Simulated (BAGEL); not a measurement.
# One shape, several levels: CH3F2Ga (SMILES [CH3][Ga]([F])[F])

Aim: a comparison of 5 runs (HF/STO-3G, B3LYP/6-31G*, B3LYP/def2-SVP, PBE0/def2-SVP, RI-MP2/def2-SVP) of CH3F2Ga. 

Program for the calculation: BAGEL 1.2.2.

4 further runs of the same task are left out: 2 that didn't finish, 2 set aside as unsound or not needed.

### Step 1. The molecule

The species is CH3F2Ga (7 atoms), meant as a singlet with charge 0. As SMILES, `[CH3][Ga]([F])[F]`. Geometry: relaxed at PBE0-D4/def2-TZVP.

Bond lengths: C1–Ga2 1.935 Å, Ga2–F3 1.747 Å, Ga2–F4 1.747 Å, C1–H5 1.089 Å, C1–H6 1.090 Å, C1–H7 1.091 Å. Angles: C1–Ga2–F3 124.7°, C1–Ga2–F4 124.8°, F3–Ga2–F4 110.6°, Ga2–C1–H5 110.1°, Ga2–C1–H6 110.0°, Ga2–C1–H7 109.2°, H5–C1–H6 110.1°, H5–C1–H7 108.8°, H6–C1–H7 108.6°.

### Step 2. The energy at HF/STO-3G (density fitting with qzvpp-jkfit) (run 1)

job.json reads:

```json
{ "bagel": [

{
  "title": "molecule",
  "basis": "sto-3g",
  "df_basis": "qzvpp-jkfit",
  "angstrom": "true",
  "geometry": [
    { "atom": "C", "xyz": [   -0.332500,    0.860400,   -0.249800 ] },
    { "atom": "Ga", "xyz": [    0.330500,   -0.884100,    0.260900 ] },
    { "atom": "F", "xyz": [    1.366200,   -1.190700,    1.634200 ] },
    { "atom": "F", "xyz": [   -0.015100,   -2.369900,   -0.590900 ] },
    { "atom": "H", "xyz": [   -1.261600,    0.758700,   -0.809400 ] },
    { "atom": "H", "xyz": [   -0.494800,    1.471400,    0.637600 ] },
    { "atom": "H", "xyz": [    0.407200,    1.354300,   -0.882400 ] }
  ]
},
{
  "title": "hf"
},
{
  "title": "print",
  "file": "orbitals.molden",
  "orbitals": "true"
}

]}
```

The run is started by

```console
$ BAGEL_NUM_THREADS=1 BAGEL job.json > job.out
```

Output:

```text
* using 1 threads per process

  ===============================================================
  ===============================================================

  *** Geometry ***

  { "atom" : "C", "xyz" : [     -0.628334,      1.625920,     -0.472054 ] },
  { "atom" : "Ga", "xyz" : [      0.624554,     -1.670707,      0.493030 ] },
  { "atom" : "F", "xyz" : [      2.581744,     -2.250097,      3.088190 ] },
  { "atom" : "F", "xyz" : [     -0.028535,     -4.478462,     -1.116639 ] },
  { "atom" : "H", "xyz" : [     -2.384078,      1.433735,     -1.529544 ] },
  { "atom" : "H", "xyz" : [     -0.935036,      2.780543,      1.204889 ] },
  { "atom" : "H", "xyz" : [      0.769496,      2.559256,     -1.667494 ] },

  Number of auxiliary basis functions:      549

  Since a DF basis is specified, we compute 2- and 3-index integrals:
    o Being stored without compression. Storage requirement is 0.006 GB

  Number of basis functions:       36
  Number of electrons      :       58

    * METHOD: MOLECULE                             0.33

  *** RHF ***

  === Nuclear Repulsion ===
   289.1666047598

      * DIIS with orbital gradients will be used.

  === RHF iteration (sto-3g) ===
      0      -2135.99264720          0.01515269           0.05
      1      -2136.11460859          0.00491621           0.04
      2      -2136.12557144          0.00111754           0.04
      3      -2136.12679338          0.00033162           0.04
      4      -2136.12693907          0.00015293           0.04
      5      -2136.12697718          0.00005371           0.04
      6      -2136.12698252          0.00002516           0.04
      7      -2136.12698380          0.00000899           0.04
      8      -2136.12698396          0.00000363           0.04
      9      -2136.12698398          0.00000201           0.03
     10      -2136.12698399          0.00000100           0.03
     11      -2136.12698399          0.00000040           0.03
     12      -2136.12698399          0.00000019           0.03
     13      -2136.12698399          0.00000010           0.03
     14      -2136.12698399          0.00000004           0.03
     15      -2136.12698399          0.00000002           0.03
     16      -2136.12698399          0.00000001           0.03
     17      -2136.12698399          0.00000001           0.03
    * SCF iteration converged.

    * Permanent dipole moment:
           (    0.183150,    -0.494735,     0.146818) a.u.

    * METHOD: HF                                   0.76

    * METHOD: PRINT                                0.00

  ===============================================================
```

It took 1.3 s on 1 thread of Intel Xeon 6975P-C (Granite Rapids), shared host; peak memory 0.087 GiB.

### Step 3. The energy at B3LYP/6-31G(d) (density fitting with qzvpp-jkfit, spherical functions) (run 2)

input.json reads:

```json
{ "bagel" : [

{
  "title" : "molecule",
  "basis" : "6-31gs.json",
  "df_basis" : "qzvpp-jkfit",
  "angstrom" : true,
  "geometry" : [
    { "atom" : "C", "xyz" : [   -0.332500,    0.860400,   -0.249800 ] },
    { "atom" : "Ga", "xyz" : [    0.330500,   -0.884100,    0.260900 ] },
    { "atom" : "F", "xyz" : [    1.366200,   -1.190700,    1.634200 ] },
    { "atom" : "F", "xyz" : [   -0.015100,   -2.369900,   -0.590900 ] },
    { "atom" : "H", "xyz" : [   -1.261600,    0.758700,   -0.809400 ] },
    { "atom" : "H", "xyz" : [   -0.494800,    1.471400,    0.637600 ] },
    { "atom" : "H", "xyz" : [    0.407200,    1.354300,   -0.882400 ] }
  ]
},
{ "title" : "ks", "xc_func" : "b3lyp" },
{ "title" : "print", "file" : "orbitals.molden", "orbitals" : true }

]}
```

The basis set 6-31G* is read from a file made from the Basis Set Exchange's data (not shown).

The run is started by

```console
$ BAGEL_NUM_THREADS=1 BAGEL input.json > input.out
```

Output:

```text
* using 1 threads per process

  ===============================================================
  ===============================================================

  *** Geometry ***

  { "atom" : "C", "xyz" : [     -0.628334,      1.625920,     -0.472054 ] },
  { "atom" : "Ga", "xyz" : [      0.624554,     -1.670707,      0.493030 ] },
  { "atom" : "F", "xyz" : [      2.581744,     -2.250097,      3.088190 ] },
  { "atom" : "F", "xyz" : [     -0.028535,     -4.478462,     -1.116639 ] },
  { "atom" : "H", "xyz" : [     -2.384078,      1.433735,     -1.529544 ] },
  { "atom" : "H", "xyz" : [     -0.935036,      2.780543,      1.204889 ] },
  { "atom" : "H", "xyz" : [      0.769496,      2.559256,     -1.667494 ] },

  Number of auxiliary basis functions:      549

  Since a DF basis is specified, we compute 2- and 3-index integrals:
    o Being stored without compression. Storage requirement is 0.028 GB

  Number of basis functions:       80
  Number of electrons      :       58

    * METHOD: MOLECULE                             0.49

  *** Kohn-Sham DFT ***

    * Removing 11535 points whose weight is below 1.00e-10
    * Grid points: 92807

  === Nuclear Repulsion ===
   289.1666047598

       - DIIS with orbital gradients will be used.

  === KS iteration (b3lyp / 6-31gs.json) ===
      0      -2087.81273137          0.12044116           0.63
      1      -1892.31075863          0.24188661           0.59
      2      -2044.96300825          0.13948368           0.60
      3      -2150.69977821          0.11990777           0.53
      4      -2163.31625375          0.04254384           0.40
      5      -2109.81222379          0.19719376           0.59
      6      -2109.67151021          0.19565199           0.60
      7      -2112.55399674          0.21911374           0.58
      8      -2163.69327327          0.04590622           0.62
      9      -2164.10963820          0.02093969           0.45
     10      -2163.83675550          0.03433086           0.32
     11      -2164.27963309          0.00724365           0.49
     12      -2164.30197196          0.00108464           0.60
     13      -2164.30241224          0.00042982           0.59
     14      -2164.30246133          0.00027368           0.52
     15      -2164.30249519          0.00001349           0.40
     16      -2164.30249518          0.00001532           0.43
     17      -2164.30249526          0.00000271           0.41
     18      -2164.30249526          0.00000092           0.41
     19      -2164.30249526          0.00000025           0.40
     20      -2164.30249526          0.00000006           0.40
     21      -2164.30249526          0.00000003           0.37
     22      -2164.30249526          0.00000001           0.33
    * SCF iteration converged.

    * Permanent dipole moment:
           (    0.458644,    -1.212863,     0.355963) a.u.

    * METHOD: KS                                  11.85

    * METHOD: PRINT                                0.01

  ===============================================================
```

Wall time 13 s (1 thread of Intel Xeon 6975P-C (Granite Rapids), shared host); peak memory 0.41 GiB.

Runs 3 to 4 aren't shown in full; the table further down has their settings and results.

### Step 4. A single-point energy at RI-MP2/def2-SVP (density fitting with qzvpp-jkfit) (run 5)

Changes to input.json since step 3:

```diff
@@ -4,3 +4,3 @@
   "title" : "molecule",
-  "basis" : "6-31gs.json",
+  "basis" : "svp",
   "df_basis" : "qzvpp-jkfit",
@@ -17,4 +17,4 @@
 },
-{ "title" : "ks", "xc_func" : "b3lyp" },
-{ "title" : "print", "file" : "orbitals.molden", "orbitals" : true }
+{ "title" : "hf" },
+{ "title" : "mp2", "ncore" : 12 }
```

The run is started by

```console
$ BAGEL_NUM_THREADS=1 BAGEL input.json > input.out
```

Output:

```text
* using 1 threads per process

  ===============================================================
  ===============================================================

  *** Geometry ***

  { "atom" : "C", "xyz" : [     -0.628334,      1.625920,     -0.472054 ] },
  { "atom" : "Ga", "xyz" : [      0.624554,     -1.670707,      0.493030 ] },
  { "atom" : "F", "xyz" : [      2.581744,     -2.250097,      3.088190 ] },
  { "atom" : "F", "xyz" : [     -0.028535,     -4.478462,     -1.116639 ] },
  { "atom" : "H", "xyz" : [     -2.384078,      1.433735,     -1.529544 ] },
  { "atom" : "H", "xyz" : [     -0.935036,      2.780543,      1.204889 ] },
  { "atom" : "H", "xyz" : [      0.769496,      2.559256,     -1.667494 ] },

  Number of auxiliary basis functions:      549

  Since a DF basis is specified, we compute 2- and 3-index integrals:
    o Being stored without compression. Storage requirement is 0.035 GB

  Number of basis functions:       89
  Number of electrons      :       58

    * METHOD: MOLECULE                             0.23

  *** RHF ***

  === Nuclear Repulsion ===
   289.1666047598

      * DIIS with orbital gradients will be used.

  === RHF iteration (svp) ===
      0      -2161.11501279          0.02113133           0.10
      1      -2161.28378749          0.01429016           0.11
      2      -2161.39650780          0.00132779           0.13
      3      -2161.39765703          0.00054530           0.14
      4      -2161.39782308          0.00007295           0.14
      5      -2161.39782831          0.00003152           0.14
      6      -2161.39782913          0.00001250           0.14
      7      -2161.39782933          0.00000214           0.14
      8      -2161.39782934          0.00000061           0.14
      9      -2161.39782934          0.00000016           0.14
     10      -2161.39782934          0.00000006           0.14
     11      -2161.39782934          0.00000002           0.13
     12      -2161.39782934          0.00000000           0.14
    * SCF iteration converged.

    * Permanent dipole moment:
           (    0.496240,    -1.309564,     0.383752) a.u.

    * METHOD: HF                                   2.02

  *** RHF ***

  === Nuclear Repulsion ===
   289.1666047598

      * DIIS with orbital gradients will be used.

  === RHF iteration (svp) ===
      0      -2161.39782934          0.00000000           0.14
    * SCF iteration converged.

    * Permanent dipole moment:
           (    0.496240,    -1.309564,     0.383752) a.u.

  === DF-MP2 calculation ===

    * freezing 12 orbitals
    * 3-index integral transformation done
    * assembly done

      MP2 correlation energy:   -0.7296584489      0.08

      MP2 total energy:       -2162.1274877889

    * METHOD: MP2                                  0.39

  ===============================================================
```

Wall time 2.8 s (1 thread of Intel Xeon 6975P-C (Granite Rapids), shared host); peak memory 0.16 GiB.

### Step 5. Overview of the runs

| run | level | frozen core orbitals | energy (Eh) | dipole moment (D) | HOMO energy (eV) | LUMO energy (eV) | wall time |
| --- | --- | --- | --- | --- | --- | --- | --- |
| 1 | HF/STO-3G (density fitting with qzvpp-jkfit) | – | -2136.126984 | 1.39 | -7.74 | 5.82 | 1.3 s |
| 2 | B3LYP/6-31G* (density fitting with qzvpp-jkfit, spherical functions) | – | -2164.302495 | 3.42 | -9.11 | -1.00 | 13 s |
| 3 | B3LYP/def2-SVP (density fitting with qzvpp-jkfit) | – | -2164.158352 | 3.43 | -9.22 | -0.95 | 18 s |
| 4 | PBE0/def2-SVP (density fitting with qzvpp-jkfit) | – | -2163.617317 | 3.46 | -9.52 | -0.61 | 14 s |
| 5 | RI-MP2/def2-SVP (density fitting with qzvpp-jkfit) | 12 | -2162.127488 | – | – | – | 2.8 s |

### Step 6. Summary of results

| quantity | value |
| --- | --- |
| run 5: total energy | -2162.12749 Eh |
| run 5: correlation energy (12 core orbitals frozen) | -729.7 mEh |

In words: Over runs 1, 2, 3, 4 the dipole moment (its size) runs from 1.39 D (HF/STO-3G) to 3.46 D (PBE0/def2-SVP). The two ends differ in method and basis. Over runs 1, 2, 3, 4 the HOMO–LUMO gap runs from 8.12 eV (B3LYP/6-31G*) to 13.56 eV (HF/STO-3G). Totals of different functionals can't be ranked against each other. In run 1 the basis is minimal, so the values are rough. All runs together took 49 s, the longest 18 s.
